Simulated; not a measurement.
# CH2I2: levels of theory, part 2 of 2

Aim: for CH2I2, compare levels of theory; the runs are harmonic vibrations, relaxing the atoms, batch in weak fields and batch of displaced points.

DFT r2SCAN, Gaussian basis def2-TZVPP, and further levels as typed in the inputs. The steps go on from the part before.

**8. Harmonic vibrations**

It takes the final geometry of step 7.

input.yaml reads:

```yaml
crystal:
  periodic: [false, false, false]
  atoms:
    - { symbol: I, position_ang: [-1.7724941, 0.96479291, -0.0177823] }
    - { symbol: C, position_ang: [-0.00483207, -0.21038136, 0.00196074] }
    - { symbol: I, position_ang: [1.81495432, 0.88251853, 0.00059511] }
    - { symbol: H, position_ang: [-0.02320503, -0.81002698, 0.90355811] }
    - { symbol: H, position_ang: [-0.01441312, -0.82690309, -0.88832166] }
basis:
  gaussian: { orbitals: def2-TZVPP }
hamiltonian:
  xc: pbe0
phonons: {}
```

Launch:

```
$ dft run input.yaml --threads 4 --pin off --max-ram 14336MiB --backend cpu --events-out ev --progress --plain --runs-dir out
```

Output (excerpt; [...] marks lines left out):

```text
Warning: RAYON_NUM_THREADS=4 ignored (pool sized by the plan → 4); use --threads N
[...]
Functional definition: PBE0
[...]
1134 factors; their error is unknown
[...]
mean field -17271.37769940 eV, -634.7114234929 hartree, gradient 2.4e-5 eV, S^2 0.000000; 0 other end points of the search recorded, 0 dependent functions left out
[...]
reference -17271.37772295 eV, -634.7114243582 hartree; 29, 29 occupied and 130, 130 virtual orbitals, 1134 factors
[...]
1134 factors; their error is unknown
mean field -17271.37768215 eV, -634.7114228586 hartree, gradient 1.4e-6 eV, S^2 0.000000; 0 other end points of the search recorded, 0 dependent functions left out
[...]
reference -17271.37770569 eV, -634.7114237239 hartree; 29, 29 occupied and 130, 130 virtual orbitals, 1134 factors
[...]
1134 factors; their error is unknown
[...]
1134 factors; their error is unknown
mean field -17271.37765141 eV, -634.7114217291 hartree, gradient 1.4e-6 eV, S^2 0.000000; 0 other end points of the search recorded, 0 dependent functions left out
[...]
reference -17271.37767496 eV, -634.7114225945 hartree; 29, 29 occupied and 130, 130 virtual orbitals, 1134 factors
Total energy: -17271.37772295 eV, -634.7114243582 hartree
Atom 0 at    -1.772494     0.964793    -0.017782 Å, force    -0.000291     0.000241    -0.000004 eV/Å
Atom 1 at    -0.004832    -0.210381     0.001961 Å, force    -0.000017    -0.000734     0.000007 eV/Å
Atom 2 at     1.814954     0.882519     0.000595 Å, force     0.000301     0.000227    -0.000001 eV/Å
Atom 3 at    -0.023205    -0.810027     0.903558 Å, force     0.000005     0.000130    -0.000302 eV/Å
Atom 4 at    -0.014413    -0.826903    -0.888322 Å, force     0.000002     0.000136     0.000299 eV/Å
Dipole moment:    -0.005615    -0.244335     0.002274 e Å
Vibrations: 118.01 505.68 605.25 726.21 1062.30 1140.20 1409.36 3148.27 3238.17 cm⁻¹, zero-point energy 0.741019 eV
```

It took 14 s on 4 threads of Intel Xeon Platinum 8488C (Sapphire Rapids), shared host; peak memory 0.39 GiB.

Harmonic frequencies from the force constants, with rigid motions projected out (i: imaginary):

| mode | cm⁻¹ | IR (km/mol) |
| --- | --- | --- |
| 1 | 118 | 0.0 |
| 2 | 506 | 0.1 |
| 3 | 605 | 46.4 |
| 4 | 726 | 7.8 |
| 5 | 1062 | 0.0 |
| 6 | 1140 | 90.5 |
| 7 | 1410 | 0.0 |
| 8 | 3149 | 0.0 |
| 9 | 3239 | 5.5 |

**9. Batch of displaced points**

It takes final geometries of earlier steps.

input.yaml reads:

```yaml
basis:
  gaussian: { orbitals: def2-TZVPP }
hamiltonian:
  xc: pbe0
batch:
  members: [po.yaml, p0_1.yaml, p0_m1.yaml, p0_2.yaml, p0_m2.yaml, p1_1.yaml, ...]
output:
  forces: true
scf:
  lower_state_search: "off"
# p0_1.yaml, one of 181 members:
crystal:
  periodic: [false, false, false]
  atoms:
    - { symbol: I, position_ang: [-1.78226681, 0.96445665, -0.01782708] }
    - { symbol: C, position_ang: [-0.00459794, -0.20019416, 0.00186593] }
    - { symbol: I, position_ang: [1.82470128, 0.88173461, 0.00065032] }
    - { symbol: H, position_ang: [-0.02297682, -0.80015194, 0.90322019] }
    - { symbol: H, position_ang: [-0.01418732, -0.8170234, -0.8881676] }
```

Launch:

```
$ dft run input.yaml --threads 4 --pin off --max-ram 14336MiB --backend cpu --events-out ev --progress --plain --runs-dir out
```

Output (excerpt; [...] marks lines left out):

```text
Warning: RAYON_NUM_THREADS=4 ignored (pool sized by the plan → 4); use --threads N
[...]
[... 1 set-up line as earlier in the session ...]
[...]
Member 175: Atom 1 at    -0.004928    -0.213935     0.004860 Å, force     0.014910     0.344976    -1.366169 eV/Å
Member 175: Atom 2 at     1.814926     0.882485     0.000594 Å, force     0.026538     0.031025     0.003784 eV/Å
Member 175: Atom 3 at    -0.022363    -0.773086     0.904623 Å, force    -0.017557    -0.634773     0.585352 eV/Å
Member 175: Atom 4 at    -0.013913    -0.813007    -0.923746 Å, force     0.001234     0.226561     0.773513 eV/Å
Member 175: Dipole moment:    -0.005601    -0.244318    -0.000396 e Å
Member 175: Checks for a lower state left out: stability, starts, cluster_reference, orbital_swaps, neighbouring_geometries, increment
Member 176: Total energy: -17271.35203503 eV, -634.7104803444 hartree
[...]
Member 179: Dipole moment:    -0.005594    -0.243968    -0.000252 e Å
Member 179: Checks for a lower state left out: stability, starts, cluster_reference, orbital_swaps, neighbouring_geometries, increment
Member 180: Total energy: -17271.34500829 eV, -634.7102221164 hartree
Member 180: Atom 0 at    -1.772493     0.964791    -0.017783 Å, force    -0.004895     0.007963     0.004175 eV/Å
Member 180: Atom 1 at    -0.004801    -0.208410     0.004808 Å, force    -0.011321    -0.752652    -1.159715 eV/Å
Member 180: Atom 2 at     1.814953     0.882517     0.000594 Å, force     0.005212     0.007731     0.004227 eV/Å
Member 180: Atom 3 at    -0.023210    -0.810010     0.904694 Å, force    -0.000534    -0.024770    -0.006603 eV/Å
Member 180: Atom 4 at    -0.014763    -0.849925    -0.923130 Å, force     0.011538     0.761728     1.157916 eV/Å
Member 180: Dipole moment:    -0.005597    -0.243993     0.000197 e Å
Member 180: Checks for a lower state left out: stability, starts, cluster_reference, orbital_swaps, neighbouring_geometries, increment
```

It took 3.1 min on 4 threads of Intel Xeon Platinum 8488C (Sapphire Rapids), shared host; peak memory 1.2 GiB.

**10. Relaxing the atoms: wB97X-V, Gaussian basis def2-TZVPP**

input.yaml reads:

```yaml
relax:
  f_tol: 0.001
  max_steps: 200
crystal:
  periodic: [false, false, false]
  atoms:
    - { symbol: I, position_ang: [-1.67869, 1.0558, -0.01818] }
    - { symbol: C, position_ang: [-0.00567, -0.24684, 0.0023] }
    - { symbol: I, position_ang: [1.72543, 0.97773, -0.00074] }
    - { symbol: H, position_ang: [-0.02486, -0.88503, 0.89118] }
    - { symbol: H, position_ang: [-0.0162, -0.90166, -0.87455] }
basis:
  gaussian: { orbitals: def2-TZVPP }
hamiltonian:
  xc: { name: wB97X-V }
```

Launch:

```
$ dft run input.yaml --threads 4 --pin off --max-ram 14336MiB --backend cpu --events-out ev --progress --plain --runs-dir out
```

Output (excerpt; [...] marks lines left out):

```text
Warning: RAYON_NUM_THREADS=4 ignored (pool sized by the plan → 4); use --threads N
[...]
Functional definition: wB97X-V
[...]
      + integral(e_c_pw_opposite_spin*poly(b97_u_opposite, cos0, cos1)) + vv10(b, c)
1076 factors; their error is unknown
253 factors; integrals over basis functions are off by at most 2.2e-6 eV
[...]
mean field -17270.91039573 eV, -634.6942503997 hartree, gradient 1.7e-5 eV, S^2 0.000000; 0 other end points of the search recorded, 0 dependent functions left out
[...]
reference -17270.91039417 eV, -634.6942503421 hartree; 29, 29 occupied and 130, 130 virtual orbitals, 1076 factors
relax step   1: F+E_penalty+E_count = -17270.91039573 eV  Δ(F+E_penalty+E_count) = +0.000e0 eV  max|allowed force component| = 4.368e-1 eV/Å  Δτ_max = 0.0000 Å  (32 SCF iters, accepted)
[...]
1076 factors; their error is unknown
253 factors; integrals over basis functions are off by at most 2.4e-6 eV
[...]
mean field -17270.98976605 eV, -634.6971672049 hartree, gradient 1.0e-5 eV, S^2 0.000000; 1 other end points of the search recorded, 0 dependent functions left out
[...]
reference -17270.98976448 eV, -634.6971671471 hartree; 29, 29 occupied and 130, 130 virtual orbitals, 1076 factors
Total energy: -17270.98976448 eV, -634.6971671471 hartree
Atom 0 at    -1.760257     0.970805    -0.017779 Å, force    -0.000180     0.000201    -0.000004 eV/Å
Atom 1 at    -0.004840    -0.210713     0.001964 Å, force    -0.000017    -0.000720     0.000007 eV/Å
Atom 2 at     1.803007     0.889086     0.000474 Å, force     0.000189     0.000193     0.000001 eV/Å
Atom 3 at    -0.023334    -0.816175     0.901115 Å, force     0.000006     0.000164     0.000089 eV/Å
Atom 4 at    -0.014566    -0.833003    -0.885765 Å, force     0.000001     0.000162    -0.000092 eV/Å
Dipole moment:    -0.005634    -0.245152     0.002281 e Å
```

It took 22 s on 4 threads of Intel Xeon Platinum 8488C (Sapphire Rapids), shared host; peak memory 0.5 GiB.

The steps of the relaxation:

| step | E - E(step 1) (eV) | largest force component (eV/Å) |
| --- | --- | --- |
| 1 | 0.0000 | 0.4368 |
| 2 | -0.0452 | 0.4628 |
| 3 | -0.0783 | 0.0917 |
| 4 | -0.0794 | 0.0116 |
| 5 | -0.0794 | 0.0025 |
| 6 | -0.0794 | 0.0007 |

Step 1 is the start.

Before: Bond lengths: I1–C2 2.120 Å, C2–I3 2.120 Å, C2–H4 1.094 Å, C2–H5 1.094 Å. Angles: I1–C2–I3 106.8°, I1–C2–H4 110.6°, I1–C2–H5 110.6°, I3–C2–H4 110.6°, I3–C2–H5 110.6°, H4–C2–H5 107.6°.

After: Bond lengths: I1–C2 2.116 Å, C2–I3 2.116 Å, C2–H4 1.084 Å, C2–H5 1.084 Å. Angles: I1–C2–I3 114.7°, I1–C2–H4 107.8°, I1–C2–H5 107.8°, I3–C2–H4 107.8°, I3–C2–H5 107.8°, H4–C2–H5 111.0°.

**11. Batch in weak fields**

It takes final geometries of earlier steps.

input.yaml reads:

```yaml
hamiltonian:
  xc: { name: wB97X-V }
batch:
  members: [f0p.yaml, f0m.yaml, f1p.yaml, f1m.yaml, f2p.yaml, f2m.yaml]
output:
  forces: true
scf:
  lower_state_search: "off"
# f0m.yaml, one of 6 members:
crystal:
  periodic: [false, false, false]
  atoms:
    - { symbol: I, position_ang: [-1.76025747, 0.97080531, -0.01777862] }
    - { symbol: C, position_ang: [-0.00483952, -0.21071308, 0.00196396] }
    - { symbol: I, position_ang: [1.8030071, 0.88908583, 0.00047423] }
    - { symbol: H, position_ang: [-0.02333439, -0.8161746, 0.90111496] }
    - { symbol: H, position_ang: [-0.01456571, -0.83300346, -0.88576453] }
basis:
  gaussian:
    orbitals: def2-TZVPP
    point_charges:
      - { charge: 2.500062, position_ang: [60.000002, 0.0, 2.0e-06] }
      - { charge: -2.500062, position_ang: [-59.999998, 0.0, 2.0e-06] }
```

Launch:

```
$ dft run input.yaml --threads 4 --pin off --max-ram 14336MiB --backend cpu --events-out ev --progress --plain --runs-dir out
```

Output (excerpt; [...] marks lines left out):

```text
Warning: RAYON_NUM_THREADS=4 ignored (pool sized by the plan → 4); use --threads N
[...]
[... 1 set-up line as earlier in the session ...]
[...]
      + integral(e_c_pw_opposite_spin*poly(b97_u_opposite, cos0, cos1)) + vv10(b, c)
[...]
      + integral(e_c_pw_opposite_spin*poly(b97_u_opposite, cos0, cos1)) + vv10(b, c)
[...]
      + integral(e_c_pw_opposite_spin*poly(b97_u_opposite, cos0, cos1)) + vv10(b, c)
[...]
      + integral(e_c_pw_opposite_spin*poly(b97_u_opposite, cos0, cos1)) + vv10(b, c)
[...]
      + integral(e_c_pw_opposite_spin*poly(b97_u_opposite, cos0, cos1)) + vv10(b, c)
[...]
      + integral(e_c_pw_opposite_spin*poly(b97_u_opposite, cos0, cos1)) + vv10(b, c)
Member 1: Total energy: -17270.99008326 eV, -634.6971788624 hartree
Member 1: Atom 0 at    -1.760257     0.970805    -0.017779 Å, force     0.005127    -0.000895     0.000032 eV/Å
[...]
Member 4: Atom 4 at    -0.014566    -0.833003    -0.885765 Å, force    -0.000026    -0.000550     0.001412 eV/Å
Member 4: Dipole moment:    -0.005583    -0.245166     0.013229 e Å
Member 4: Checks for a lower state left out: stability, starts, cluster_reference, orbital_swaps, neighbouring_geometries, increment
Member 5: Total energy: -17270.98982696 eV, -634.6971694436 hartree
Member 5: Atom 0 at    -1.760257     0.970805    -0.017779 Å, force    -0.000171     0.000210     0.000793 eV/Å
Member 5: Atom 1 at    -0.004840    -0.210713     0.001964 Å, force    -0.000123    -0.000688     0.001329 eV/Å
Member 5: Atom 2 at     1.803007     0.889086     0.000474 Å, force     0.000214     0.000193     0.000798 eV/Å
Member 5: Atom 3 at    -0.023334    -0.816175     0.901115 Å, force     0.000025    -0.000605    -0.001347 eV/Å
Member 5: Atom 4 at    -0.014566    -0.833003    -0.885765 Å, force     0.000055     0.000889    -0.001570 eV/Å
Member 5: Dipole moment:    -0.005683    -0.245137    -0.008667 e Å
Member 5: Checks for a lower state left out: stability, starts, cluster_reference, orbital_swaps, neighbouring_geometries, increment
```

Wall time 17 s (4 threads of Intel Xeon Platinum 8488C (Sapphire Rapids), shared host); peak memory 1.3 GiB.

**12. Harmonic vibrations**

It takes the final geometry of step 11.

input.yaml reads:

```yaml
crystal:
  periodic: [false, false, false]
  atoms:
    - { symbol: I, position_ang: [-1.76025747, 0.97080531, -0.01777862] }
    - { symbol: C, position_ang: [-0.00483952, -0.21071308, 0.00196396] }
    - { symbol: I, position_ang: [1.8030071, 0.88908583, 0.00047423] }
    - { symbol: H, position_ang: [-0.02333439, -0.8161746, 0.90111496] }
    - { symbol: H, position_ang: [-0.01456571, -0.83300346, -0.88576453] }
basis:
  gaussian: { orbitals: def2-TZVPP }
hamiltonian:
  xc: { name: wB97X-V }
phonons: {}
```

Launch:

```
$ dft run input.yaml --threads 4 --pin off --max-ram 14336MiB --backend cpu --events-out ev --progress --plain --runs-dir out
```

Output (excerpt; [...] marks lines left out):

```text
Warning: RAYON_NUM_THREADS=4 ignored (pool sized by the plan → 4); use --threads N
[...]
[... 1 set-up line as earlier in the session ...]
[...]
      + integral(e_c_pw_opposite_spin*poly(b97_u_opposite, cos0, cos1)) + vv10(b, c)
1076 factors; their error is unknown
253 factors; integrals over basis functions are off by at most 2.4e-6 eV
[...]
mean field -17270.98976605 eV, -634.6971672049 hartree, gradient 1.8e-5 eV, S^2 0.000000; 0 other end points of the search recorded, 0 dependent functions left out
[...]
reference -17270.98976447 eV, -634.6971671471 hartree; 29, 29 occupied and 130, 130 virtual orbitals, 1076 factors
[...]
1076 factors; their error is unknown
253 factors; integrals over basis functions are off by at most 2.4e-6 eV
mean field -17270.98974719 eV, -634.6971665119 hartree, gradient 1.8e-6 eV, S^2 0.000000; 0 other end points of the search recorded, 0 dependent functions left out
[...]
1076 factors; their error is unknown
253 factors; integrals over basis functions are off by at most 2.4e-6 eV
mean field -17270.98971859 eV, -634.6971654609 hartree, gradient 1.8e-6 eV, S^2 0.000000; 0 other end points of the search recorded, 0 dependent functions left out
[...]
reference -17270.98971702 eV, -634.6971654032 hartree; 29, 29 occupied and 130, 130 virtual orbitals, 1076 factors
Total energy: -17270.98976447 eV, -634.6971671471 hartree
Atom 0 at    -1.760257     0.970805    -0.017779 Å, force    -0.000179     0.000202    -0.000003 eV/Å
Atom 1 at    -0.004840    -0.210713     0.001964 Å, force    -0.000017    -0.000723     0.000007 eV/Å
Atom 2 at     1.803007     0.889086     0.000474 Å, force     0.000188     0.000194    -0.000001 eV/Å
Atom 3 at    -0.023334    -0.816175     0.901115 Å, force     0.000003     0.000164     0.000089 eV/Å
Atom 4 at    -0.014566    -0.833003    -0.885765 Å, force     0.000004     0.000162    -0.000092 eV/Å
Dipole moment:    -0.005634    -0.245152     0.002281 e Å
Vibrations: 122.34 521.87 643.87 739.40 1087.37 1171.73 1435.31 3155.57 3237.76 cm⁻¹, zero-point energy 0.751047 eV
```

Wall time 28 s (4 threads of Intel Xeon Platinum 8488C (Sapphire Rapids), shared host); peak memory 0.49 GiB.

Harmonic frequencies from the force constants, with rigid motions projected out (i: imaginary):

| mode | cm⁻¹ | IR (km/mol) |
| --- | --- | --- |
| 1 | 122 | 0.0 |
| 2 | 522 | 0.1 |
| 3 | 644 | 25.7 |
| 4 | 740 | 7.4 |
| 5 | 1087 | 0.0 |
| 6 | 1172 | 86.3 |
| 7 | 1435 | 0.0 |
| 8 | 3156 | 0.2 |
| 9 | 3238 | 3.6 |

**13. Relaxing the atoms: MP2 on Hartree-Fock, Gaussian basis def2-TZVPP**

input.yaml reads:

```yaml
relax:
  f_tol: 0.001
  max_steps: 200
crystal:
  periodic: [false, false, false]
  atoms:
    - { symbol: I, position_ang: [-1.67869, 1.0558, -0.01818] }
    - { symbol: C, position_ang: [-0.00567, -0.24684, 0.0023] }
    - { symbol: I, position_ang: [1.72543, 0.97773, -0.00074] }
    - { symbol: H, position_ang: [-0.02486, -0.88503, 0.89118] }
    - { symbol: H, position_ang: [-0.0162, -0.90166, -0.87455] }
basis:
  gaussian: { orbitals: def2-TZVPP }
hamiltonian:
  xc: hf
correlation:
  method: mp2
```

Launch:

```
$ dft run input.yaml --threads 4 --pin off --max-ram 14336MiB --backend cpu --events-out ev --progress --plain --runs-dir out
```

Output (excerpt; [...] marks lines left out):

```text
Warning: RAYON_NUM_THREADS=4 ignored (pool sized by the plan → 4); use --threads N
[...]
Functional definition: HF
[...]
1381 factors; integrals over basis functions are off by at most 2.5e-4 eV
[...]
mean field -17207.17697244 eV, -632.3520902936 hartree, gradient 2.0e-6 eV, S^2 0.000000; 0 other end points of the search recorded, 0 dependent functions left out
9 core orbitals not correlated: weight in the atoms' cores, before any rotation towards them, 1.000 or more for the frozen orbitals, at most 0.000 for the correlated occupied ones
reference -17207.17697244 eV, -632.3520902936 hartree; 20, 20 occupied and 130, 130 virtual orbitals, 1381 factors
second order -31.96715378 eV of doubles, -0.00000000 eV of singles
[...]
relax step   1: F+E_penalty+E_count = -17239.14412621 eV  Δ(F+E_penalty+E_count) = +0.000e0 eV  max|allowed force component| = 5.212e-1 eV/Å  Δτ_max = 0.0000 Å  (57 SCF iters, accepted)
[...]
9 core orbitals not correlated: weight in the atoms' cores, before any rotation towards them, 1.000 or more for the frozen orbitals, at most 0.000 for the correlated occupied ones
reference -17207.28922968 eV, -632.3562156710 hartree; 20, 20 occupied and 130, 130 virtual orbitals, 1381 factors
second order -31.93740659 eV of doubles, -0.00000000 eV of singles
[...]
Total energy: -17239.22663626 eV, -633.5298937151 hartree
Atom 0 at    -1.754623     0.967843    -0.017723 Å, force    -0.000377     0.000224    -0.000004 eV/Å
Atom 1 at    -0.004904    -0.213420     0.001988 Å, force     0.000128     0.000686    -0.000007 eV/Å
Atom 2 at     1.797250     0.886392     0.000472 Å, force     0.000204     0.000073     0.000000 eV/Å
Atom 3 at    -0.023245    -0.811983     0.902015 Å, force     0.000021    -0.000489     0.000296 eV/Å
Atom 4 at    -0.014468    -0.828831    -0.886742 Å, force     0.000024    -0.000494    -0.000286 eV/Å
Dipole moment:    -0.005467    -0.237731     0.002212 e Å
Checks for a lower state left out: cluster_reference
```

It took 35 s on 4 threads of Intel Xeon Platinum 8488C (Sapphire Rapids), shared host; peak memory 0.57 GiB.

Step by step:

```
step  E - E(step 1) (eV)  largest force component (eV/Å)
   1              0.0000                          0.5212
   2             -0.0497                          0.4134
   3             -0.0153                          2.2288
   4             -0.0757                          0.1135
   5             -0.0824                          0.0290
   6             -0.0825                          0.0455
   7             -0.0825                          0.0007
```

Step 1 is the start. Step 3 was tried and not accepted.

Before: Bond lengths: I1–C2 2.120 Å, C2–I3 2.120 Å, C2–H4 1.094 Å, C2–H5 1.094 Å. Angles: I1–C2–I3 106.8°, I1–C2–H4 110.6°, I1–C2–H5 110.6°, I3–C2–H4 110.6°, I3–C2–H5 110.6°, H4–C2–H5 107.6°.

After: Bond lengths: I1–C2 2.111 Å, C2–I3 2.111 Å, C2–H4 1.081 Å, C2–H5 1.081 Å. Angles: I1–C2–I3 114.6°, I1–C2–H4 107.7°, I1–C2–H5 107.7°, I3–C2–H4 107.7°, I3–C2–H5 107.7°, H4–C2–H5 111.7°.

**14. Results**

This closing draws on all 2 parts.

```
step                                           level  energy above the lowest (eV)  charge  2S+1 typed  ⟨S²⟩  dipole (D)     time
   2               r2SCAN, Gaussian basis def2-TZVPP                           n/a       0           1  0.00        1.21     10 s
   3                B3LYP, Gaussian basis def2-TZVPP                         0.000       0           1  0.00        1.15    9.6 s
   5                B3LYP, Gaussian basis def2-TZVPP                         0.000       0           1  0.00        1.15     11 s
   6                 PBE0, Gaussian basis def2-TZVPP                         0.000       0           1  0.00        1.17     11 s
   8                 PBE0, Gaussian basis def2-TZVPP                         0.000       0           1  0.00        1.17     14 s
   9                 PBE0, Gaussian basis def2-TZVPP                         0.000       0           1  0.00        1.17  3.1 min
  10              wB97X-V, Gaussian basis def2-TZVPP                         0.000       0           1  0.00        1.18     22 s
  12              wB97X-V, Gaussian basis def2-TZVPP                         0.000       0           1  0.00        1.18     28 s
  13  MP2 on Hartree-Fock, Gaussian basis def2-TZVPP                           n/a       0           1  0.00        1.14     35 s
```

Energies compare only among runs of one formula, size, charge, level and basis; each such set counts from its lowest member.

| quantity | value |
| --- | --- |
| harmonic frequencies (step 2) | 117 to 3225 cm⁻¹ |
| zero-point energy (step 2) | 0.734 eV |
| mean polarisability (step 4) | 11.05 Å³ |
| harmonic frequencies (step 5) | 115 to 3226 cm⁻¹ |
| zero-point energy (step 5) | 0.735 eV |
| mean polarisability (step 7) | 10.87 Å³ |
| harmonic frequencies (step 8) | 118 to 3239 cm⁻¹ |
| zero-point energy (step 8) | 0.741 eV |
| mean polarisability (step 11) | 10.61 Å³ |
| harmonic frequencies (step 12) | 122 to 3238 cm⁻¹ |
| zero-point energy (step 12) | 0.751 eV |

**Reading.** In step 2 all modes are real: a minimum. In step 5 all modes are real: a minimum. In step 8 all modes are real: a minimum. In step 12 all modes are real: a minimum.
